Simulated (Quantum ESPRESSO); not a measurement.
# YHg2 (Fd-3m) in Quantum ESPRESSO: notebook

One crystal, YHg2, is run at these levels: LDA; tasks: single point, equation of state.

Everything below comes from runs of Quantum ESPRESSO 7.5. Logs are shortened: lines on timing, memory, paths and dates and some standing lists are left out, and cuts for length are marked.

### 1 Starting point

It takes space group Fd-3m (No. 227, cubic). The conventional cell has a = 8.463 Å, b = 8.463 Å, c = 8.463 Å, α = 90.00°, β = 90.00°, γ = 90.00°. Around Y (site symmetry -43m) lie 12 Hg at 3.51 Å and 4 Y at 3.66 Å. Hg (site symmetry -3m) has 6 Hg at 2.99 Å as nearest neighbours.

The cell was built by a generator and needn't be a form met in nature.

### 2 Single point, LDA, 23.74 Å³/atom

pw.in reads:

```
&CONTROL
  calculation = 'scf'
  prefix = 'pwscf'
  outdir = './tmp'
  pseudo_dir = './pseudo'
  tprnfor = .true.
  tstress = .true.
  disk_io = 'nowf'
/
&SYSTEM
  ibrav = 0
  nat = 6
  ntyp = 2
  ecutwfc = 65
  nbnd = 66
  input_dft = 'pz'
  occupations = 'smearing'
  smearing = 'fd'
  degauss = 0.00367493
/
&ELECTRONS
  conv_thr = 1.2d-09
  electron_maxstep = 120
  mixing_beta = 0.9
/
ATOMIC_SPECIES
Y     88.9058 39_Y_11_2.1_2.4_pbe_n_v1.0.upf
Hg   200.5920 80_Hg_20_1.9_2.5_pbe_n_v1.0.upf
CELL_PARAMETERS angstrom
   0.0000000000    4.1450765850    4.1450765850
   4.1450765850    0.0000000000    4.1450765850
   4.1450765850    4.1450765850    0.0000000000
ATOMIC_POSITIONS crystal
Y      0.5000000000    0.5000000000    0.5000000000
Y      0.7500000000    0.7500000000    0.7500000000
Hg     0.1250000000    0.1250000000    0.1250000000
Hg     0.6250000000    0.1250000000    0.1250000000
Hg     0.1250000000    0.1250000000    0.6250000000
Hg     0.1250000000    0.6250000000    0.1250000000
K_POINTS automatic
3 3 3 0 0 0
```

Potentials or basis: SPMS 1.0 PBE.

Launch:

```sh
OMP_NUM_THREADS=1 pw.x -in pw.in > pw.out
```

pw.out:

```text
This program is part of the open-source Quantum ESPRESSO suite
     for quantum simulation of materials; please cite
         "P. Giannozzi et al., J. Phys.:Condens. Matter 21 395502 (2009);
         "P. Giannozzi et al., J. Phys.:Condens. Matter 29 465901 (2017);
         "P. Giannozzi et al., J. Chem. Phys. 152 154105 (2020);
     in publications or presentations arising from this work. More details at

     IMPORTANT: XC functional enforced from input :
     Exchange-correlation= PZ
                           (   1   1   0   0   0   0   0)
     Any further DFT definition will be discarded
     Please, verify this is what you really want

     Message from routine setup:
     using ibrav=0 with symmetry is DISCOURAGED, use correct ibrav instead

     G-vector sticks info
     --------------------
     sticks:   dense  smooth     PW     G-vecs:    dense   smooth      PW
     Sum        2209    2209    595                68105    68105    9721

     Using Slab Decomposition

     bravais-lattice index     =            0
     lattice parameter (alat)  =      11.0776  a.u.
     unit-cell volume          =     961.2233 (a.u.)^3
     number of atoms/cell      =            6
     number of atomic types    =            2
     number of electrons       =       102.00
     number of Kohn-Sham states=           66
     kinetic-energy cutoff     =      65.0000  Ry
     charge density cutoff     =     260.0000  Ry
     scf convergence threshold =      1.2E-09
     mixing beta               =       0.9000
     number of iterations used =            8  plain     mixing
     Exchange-correlation= PZ
                           (   1   1   0   0   0   0   0)

     celldm(1)=  11.077619  celldm(2)=   0.000000  celldm(3)=   0.000000
     celldm(4)=   0.000000  celldm(5)=   0.000000  celldm(6)=   0.000000

     crystal axes: (cart. coord. in units of alat)
               a(1) = (   0.000000   0.707107   0.707107 )
               a(2) = (   0.707107   0.000000   0.707107 )
               a(3) = (   0.707107   0.707107   0.000000 )

     reciprocal axes: (cart. coord. in units 2 pi/alat)
               b(1) = ( -0.707107  0.707107  0.707107 )
               b(2) = (  0.707107 -0.707107  0.707107 )
               b(3) = (  0.707107  0.707107 -0.707107 )

     PseudoPot. # 1 for Y  read from file:
     39_Y_11_2.1_2.4_pbe_n_v1.0.upf
     Pseudo is Norm-conserving + core correction, Zval = 11.0
     Generated using ONCVPSP code by D. R. Hamann
     Using radial grid of 1756 points,  6 beta functions with:
                l(1) =   0
                l(2) =   0
                l(3) =   1
                l(4) =   1
                l(5) =   2
                l(6) =   2

     PseudoPot. # 2 for Hg read from file:
     80_Hg_20_1.9_2.5_pbe_n_v1.0.upf
     Pseudo is Norm-conserving + core correction, Zval = 20.0
     Generated using ONCVPSP code by D. R. Hamann
     Using radial grid of 1256 points,  7 beta functions with:
                l(1) =   0
                l(2) =   0
                l(3) =   1
                l(4) =   1
                l(5) =   2
                l(6) =   2
                l(7) =   3

     atomic species   valence    mass     pseudopotential
     Y                11.00    88.90580     Y ( 1.00)
     Hg               20.00   200.59200     Hg( 1.00)

     48 Sym. Ops., with inversion, found (24 have fractional translation)

   Cartesian axes

     site n.     atom                  positions (alat units)
         1        Y      tau(   1) = (   0.7071068   0.7071068   0.7071068  )
         2        Y      tau(   2) = (   1.0606602   1.0606602   1.0606602  )
         3        Hg     tau(   3) = (   0.1767767   0.1767767   0.1767767  )
         4        Hg     tau(   4) = (   0.1767767   0.5303301   0.5303301  )
         5        Hg     tau(   5) = (   0.5303301   0.5303301   0.1767767  )
         6        Hg     tau(   6) = (   0.5303301   0.1767767   0.5303301  )

     number of k points=     4  Fermi-Dirac smearing, width (Ry)=  0.0037
                       cart. coord. in units 2pi/alat
        k(    1) = (   0.0000000   0.0000000   0.0000000), wk =   0.0740741
        k(    2) = (   0.2357023   0.2357023  -0.2357023), wk =   0.5925926
        k(    3) = (   0.4714045   0.0000000  -0.0000000), wk =   0.4444444
        k(    4) = (  -0.0000000  -0.4714045   0.4714045), wk =   0.8888889

     Dense  grid:    68105 G-vectors     FFT dimensions: (  60,  60,  60)

     Initial potential from superposition of free atoms

     starting charge     101.9908, renormalised to     102.0000
     Starting wfcs are   60 randomized atomic wfcs +    6 random wfcs

     Self-consistent Calculation

     iteration #  1     ecut=    65.00 Ry     beta= 0.90
     Davidson diagonalization with overlap
     ethr =  1.00E-02,  avg # of iterations =  3.8

     Threshold (ethr) on eigenvalues was too large:
     Diagonalizing with lowered threshold

     Davidson diagonalization with overlap
     ethr =  4.60E-04,  avg # of iterations =  1.2

     total energy              =   -1469.60228373 Ry
     estimated scf accuracy    <       0.47742854 Ry

     iteration #  2     ecut=    65.00 Ry     beta= 0.90
     Davidson diagonalization with overlap
     ethr =  4.68E-04,  avg # of iterations =  3.2

     total energy              =   -1469.59923853 Ry
     estimated scf accuracy    <       1.44625211 Ry

     iteration #  3     ecut=    65.00 Ry     beta= 0.90
     Davidson diagonalization with overlap
     ethr =  4.68E-04,  avg # of iterations =  2.8

     total energy              =   -1469.87659476 Ry
     estimated scf accuracy    <       0.01387287 Ry

     iteration #  4     ecut=    65.00 Ry     beta= 0.90
     Davidson diagonalization with overlap
     ethr =  1.36E-05,  avg # of iterations =  4.0

     total energy              =   -1469.88092383 Ry
     estimated scf accuracy    <       0.00110165 Ry

     iteration #  5     ecut=    65.00 Ry     beta= 0.90
     Davidson diagonalization with overlap
     ethr =  1.08E-06,  avg # of iterations =  5.8

     total energy              =   -1469.88111387 Ry
     estimated scf accuracy    <       0.00000562 Ry

     iteration #  6     ecut=    65.00 Ry     beta= 0.90
     Davidson diagonalization with overlap
     ethr =  5.51E-09,  avg # of iterations =  3.2

     total energy              =   -1469.88111653 Ry
     estimated scf accuracy    <       0.00000031 Ry

     iteration #  7     ecut=    65.00 Ry     beta= 0.90
     Davidson diagonalization with overlap
     ethr =  3.00E-10,  avg # of iterations =  2.0

     total energy              =   -1469.88111657 Ry
     estimated scf accuracy    <       0.00000002 Ry

     iteration #  8     ecut=    65.00 Ry     beta= 0.90
     Davidson diagonalization with overlap
     ethr =  1.91E-11,  avg # of iterations =  2.0

     End of self-consistent calculation

          k = 0.0000 0.0000 0.0000 (  8609 PWs)   bands (ev):

  -100.5093-100.5054-100.5054-100.5054 -48.9134 -48.8530 -48.8530 -48.8530
   -48.8318 -48.8318 -48.7967 -48.7967 -48.7967 -48.7961 -48.7961 -48.7961
   -28.0993 -28.0558  -8.1966  -8.1966  -8.1966  -8.0382  -8.0382  -8.0382
     4.7657   6.2143   6.2143   6.2143   6.5659   6.6520   6.6520   7.0833
     7.0833   7.0833   8.1099   8.1099   8.1099   8.1897   8.1897   8.2246
     8.2246   8.2246   9.1781   9.1781   9.1781  12.9320  13.3951  13.3951
    13.3951  13.5058  13.5058  13.7461  13.7461  13.7461  17.1503  17.1503
    17.1503  17.3121  18.3479  18.3479  20.1881  20.1881  20.1881  20.9190
    21.0797  21.0797

          k = 0.2357 0.2357-0.2357 (  8531 PWs)   bands (ev):

  -100.5086-100.5060-100.5054-100.5054 -48.8992 -48.8491 -48.8476 -48.8476
   -48.8263 -48.8263 -48.8145 -48.8074 -48.8074 -48.7967 -48.7963 -48.7963
   -28.0919 -28.0632  -8.2082  -8.2082  -8.1952  -8.0443  -8.0260  -8.0260
     5.2823   6.4296   6.4497   6.4497   6.9395   6.9395   6.9501   7.2560
     7.2912   7.2912   7.6852   7.8028   7.8028   8.0973   8.1083   8.1083
     8.1956   8.1956   8.4136   8.4136   9.1780   9.5298  12.7015  12.7015
    12.9944  14.0308  14.0308  14.9405  14.9405  15.7916  17.4733  17.4733
    17.7859  17.9636  17.9636  18.2910  18.8690  18.8690  19.7215  20.9952
    20.9952  22.0196

          k = 0.4714 0.0000-0.0000 (  8480 PWs)   bands (ev):

  -100.5083-100.5063-100.5054-100.5054 -48.8915 -48.8595 -48.8396 -48.8396
   -48.8298 -48.8230 -48.8138 -48.8099 -48.8099 -48.8055 -48.7964 -48.7964
   -28.0884 -28.0667  -8.2223  -8.2223  -8.1568  -8.0824  -8.0127  -8.0127
     5.5599   6.2911   6.7072   6.7072   6.7141   7.1051   7.1064   7.3061
     7.3299   7.3299   7.5291   7.8177   7.8381   7.8381   7.9907   8.1743
     8.1982   8.1982   8.4393   8.4692   8.4692   9.5061  12.2701  12.2701
    12.5087  13.4828  14.8004  15.3538  15.3538  16.4038  17.0896  17.8691
    17.9458  17.9458  18.2241  18.2241  18.4489  19.1642  19.9421  20.4423
    21.7286  22.3395

          k =-0.0000-0.4714 0.4714 (  8522 PWs)   bands (ev):

  -100.5078-100.5068-100.5054-100.5054 -48.8822 -48.8608 -48.8384 -48.8383
   -48.8281 -48.8252 -48.8123 -48.8102 -48.8085 -48.8072 -48.8071 -48.7964
   -28.0829 -28.0721  -8.2356  -8.2207  -8.1493  -8.0883  -8.0136  -8.0026
     5.8821   6.5904   6.6819   6.8102   6.9769   7.0464   7.1150   7.2119
     7.3881   7.4375   7.4999   7.5612   7.6862   7.8617   8.0228   8.0598
     8.1025   8.1858   8.3292   8.3948   8.6501   8.9167  10.5741  12.2788
    13.4186  14.9660  15.0655  15.2049  15.7013  15.8359  16.8276  17.1687
    17.1825  17.8586  18.0799  18.4654  18.9200  19.5494  20.4459  21.3543
    21.5613  22.3898

     the Fermi energy is    14.9882 ev

!    total energy              =   -1469.88111658 Ry
     estimated scf accuracy    <          9.6E-10 Ry
     smearing contrib. (-TS)   =      -0.00670084 Ry
     internal energy E=F+TS    =   -1469.87441574 Ry

     The total energy is F=E-TS. E is the sum of the following terms:
     one-electron contribution =    -693.17179453 Ry
     hartree contribution      =     376.75087439 Ry
     xc contribution           =    -236.14130450 Ry
     ewald contribution        =    -917.31219109 Ry

     convergence has been achieved in   8 iterations

     Forces acting on atoms (cartesian axes, Ry/au):

     atom    1 type  1   force =     0.00000000    0.00000000   -0.00000000
     atom    2 type  1   force =    -0.00000000   -0.00000000    0.00000000
     atom    3 type  2   force =    -0.00000000   -0.00000000    0.00000000
     atom    4 type  2   force =     0.00000000    0.00000000   -0.00000000
     atom    5 type  2   force =     0.00000000   -0.00000000   -0.00000000
     atom    6 type  2   force =    -0.00000000   -0.00000000    0.00000000

     Total force =     0.000000     Total SCF correction =     0.000000

     Computing stress (Cartesian axis) and pressure

          total   stress  (Ry/bohr**3)                   (kbar)     P=      -43.77
  -0.00029757   0.00000000   0.00000000          -43.77        0.00        0.00
   0.00000000  -0.00029757   0.00000000            0.00      -43.77        0.00
   0.00000000   0.00000000  -0.00029757            0.00        0.00      -43.77

=------------------------------------------------------------------------------=
   JOB DONE.
=------------------------------------------------------------------------------=
```

It took 37 s on 1 thread of Intel Xeon Platinum 8488C (Sapphire Rapids), shared host; peak memory 0.2 GiB.

What came out:

* Free energy: -19998.7514 eV
* Pressure: -4.4 GPa
* Band gap on the k mesh: none (metal or under the smearing width)

Caveat: the k mesh is coarse (spacing up to 0.44 Å⁻¹), so the values aren't converged; the potentials were made for another functional, which shifts forces and pressure.

### 3 Single point, LDA, 24.24 Å³/atom

pw.in, as its differences from that of step 2:

```diff
@@ -29,5 +29,5 @@
 CELL_PARAMETERS angstrom
-   0.0000000000    4.1450765850    4.1450765850
-   4.1450765850    0.0000000000    4.1450765850
-   4.1450765850    4.1450765850    0.0000000000
+   0.0000000000    4.1742682269    4.1742682269
+   4.1742682269    0.0000000000    4.1742682269
+   4.1742682269    4.1742682269    0.0000000000
 ATOMIC_POSITIONS crystal
```

Potentials or basis: SPMS 1.0 PBE.

Launch:

```sh
OMP_NUM_THREADS=1 pw.x -in pw.in > pw.out
```

It took 36 s on 1 thread of Intel Xeon Platinum 8488C (Sapphire Rapids), shared host; peak memory 0.21 GiB.

It converged, with:

| Property | Result |
| --- | --- |
| Free energy | -19998.6562 eV |
| Pressure | -5.7 GPa |
| Band gap on the k mesh | none (metal or under the smearing width) |

Caveat: the k mesh is coarse (spacing up to 0.43 Å⁻¹), so the values aren't converged; the potentials were made for another functional, which shifts forces and pressure.

### 4 Single point, LDA, 24.75 Å³/atom

pw.in, as its differences from that of step 3:

```diff
@@ -29,5 +29,5 @@
 CELL_PARAMETERS angstrom
-   0.0000000000    4.1742682269    4.1742682269
-   4.1742682269    0.0000000000    4.1742682269
-   4.1742682269    4.1742682269    0.0000000000
+   0.0000000000    4.2030571934    4.2030571934
+   4.2030571934    0.0000000000    4.2030571934
+   4.2030571934    4.2030571934    0.0000000000
 ATOMIC_POSITIONS crystal
```

Launch:

```sh
OMP_NUM_THREADS=1 pw.x -in pw.in > pw.out
```

Run time: 37 s. Hardware: 1 thread of Intel Xeon Platinum 8488C (Sapphire Rapids), shared host; peak memory 0.21 GiB.

Results (log left out):

```yaml
Free_energy: -19998.5384 eV
Pressure: -6.8 GPa
Band_gap_on_the_k_mesh: none (metal or under the smearing width)
```

Caveat: the k mesh is coarse (spacing up to 0.43 Å⁻¹), so the values aren't converged; the potentials were made for another functional, which shifts forces and pressure.

### 5 Single point, LDA, 25.26 Å³/atom

pw.in, as its differences from that of step 4:

```diff
@@ -29,5 +29,5 @@
 CELL_PARAMETERS angstrom
-   0.0000000000    4.2030571934    4.2030571934
-   4.2030571934    0.0000000000    4.2030571934
-   4.2030571934    4.2030571934    0.0000000000
+   0.0000000000    4.2314570900    4.2314570900
+   4.2314570900    0.0000000000    4.2314570900
+   4.2314570900    4.2314570900    0.0000000000
 ATOMIC_POSITIONS crystal
```

Launch:

```sh
OMP_NUM_THREADS=1 pw.x -in pw.in > pw.out
```

It took 36 s on 1 thread of Intel Xeon Platinum 8488C (Sapphire Rapids), shared host; peak memory 0.21 GiB.

The run converged. Its results:

| Item | Value |
| --- | --- |
| Free energy | -19998.4010 eV |
| Pressure | -7.8 GPa |
| Band gap on the k mesh | none (metal or under the smearing width) |

Caveat: the k mesh is coarse (spacing up to 0.43 Å⁻¹), so the values aren't converged; the potentials were made for another functional, which shifts forces and pressure.

### 6 Single point, LDA, 25.76 Å³/atom

pw.in, as its differences from that of step 5:

```diff
@@ -29,5 +29,5 @@
 CELL_PARAMETERS angstrom
-   0.0000000000    4.2314570900    4.2314570900
-   4.2314570900    0.0000000000    4.2314570900
-   4.2314570900    4.2314570900    0.0000000000
+   0.0000000000    4.2594808013    4.2594808013
+   4.2594808013    0.0000000000    4.2594808013
+   4.2594808013    4.2594808013    0.0000000000
 ATOMIC_POSITIONS crystal
```

Potentials or basis: SPMS 1.0 PBE.

Launch:

```sh
OMP_NUM_THREADS=1 pw.x -in pw.in > pw.out
```

Run time: 35 s. Hardware: 1 thread of Intel Xeon Platinum 8488C (Sapphire Rapids), shared host; peak memory 0.21 GiB.

It converged, with:

| Quantity | Value |
| --- | --- |
| Free energy | -19998.2461 eV |
| Pressure | -8.6 GPa |
| Band gap on the k mesh | none (metal or under the smearing width) |

Caveat: the k mesh is coarse (spacing up to 0.43 Å⁻¹), so the values aren't converged; the potentials were made for another functional, which shifts forces and pressure.

### 7 Single point, LDA, 26.27 Å³/atom

pw.in, as its differences from that of step 6:

```diff
@@ -29,5 +29,5 @@
 CELL_PARAMETERS angstrom
-   0.0000000000    4.2594808013    4.2594808013
-   4.2594808013    0.0000000000    4.2594808013
-   4.2594808013    4.2594808013    0.0000000000
+   0.0000000000    4.2871405426    4.2871405426
+   4.2871405426    0.0000000000    4.2871405426
+   4.2871405426    4.2871405426    0.0000000000
 ATOMIC_POSITIONS crystal
```

Launch:

```sh
OMP_NUM_THREADS=1 pw.x -in pw.in > pw.out
```

It took 36 s on 1 thread of Intel Xeon Platinum 8488C (Sapphire Rapids), shared host; peak memory 0.22 GiB.

The run converged. Its results:

```yaml
Free_energy: -19998.0776 eV
Pressure: -9.3 GPa
Band_gap_on_the_k_mesh: none (metal or under the smearing width)
```

Caveat: the k mesh is coarse (spacing up to 0.42 Å⁻¹), so the values aren't converged; the potentials were made for another functional, which shifts forces and pressure.

### 8 Single point, LDA, 26.77 Å³/atom

pw.in, as its differences from that of step 7:

```diff
@@ -29,5 +29,5 @@
 CELL_PARAMETERS angstrom
-   0.0000000000    4.2871405426    4.2871405426
-   4.2871405426    0.0000000000    4.2871405426
-   4.2871405426    4.2871405426    0.0000000000
+   0.0000000000    4.3144479065    4.3144479065
+   4.3144479065    0.0000000000    4.3144479065
+   4.3144479065    4.3144479065    0.0000000000
 ATOMIC_POSITIONS crystal
```

Launch:

```sh
OMP_NUM_THREADS=1 pw.x -in pw.in > pw.out
```

Run time: 37 s. Hardware: 1 thread of Intel Xeon Platinum 8488C (Sapphire Rapids), shared host; peak memory 0.22 GiB.

It converged, with:

- Free energy: -19997.8966 eV
- Pressure: -9.9 GPa
- Band gap on the k mesh: none (metal or under the smearing width)

Caveat: the k mesh is coarse (spacing up to 0.42 Å⁻¹), so the values aren't converged; the potentials were made for another functional, which shifts forces and pressure.

### 9 Equation of state, LDA

Potentials or basis: SPMS 1.0 PBE.

No new run: the results of the series are fitted here.

Results:

* Equilibrium volume: 22.45 Å³/atom (rough: see the caveat)
* Bulk modulus: 91 GPa (rough)

Energy against volume, from the lowest point:
```csv
volume (Å³/atom),energy (meV/atom)
23.740,0.00
24.245,15.87
24.750,35.50
25.255,58.40
25.760,84.21
26.265,112.30
26.770,142.46
```

Caveat: the k mesh is coarse (spacing up to 0.43 Å⁻¹), so the values aren't converged; the potentials were made for another functional, which shifts forces and pressure; the minimum lies near or beyond the end of the volumes run.

### 10 For comparison

An earlier run on the cell as given: functional PBE; potentials or basis SSSP 1.3 efficiency PBE; cutoff 816 eV; density cutoff 5987 eV; k mesh 6 × 6 × 6; occupations fermi-dirac, width 0.05 eV; no spin polarisation.

* Pressure: -1.3 GPa
* Band gap on the k mesh: none (metal or under the smearing width)
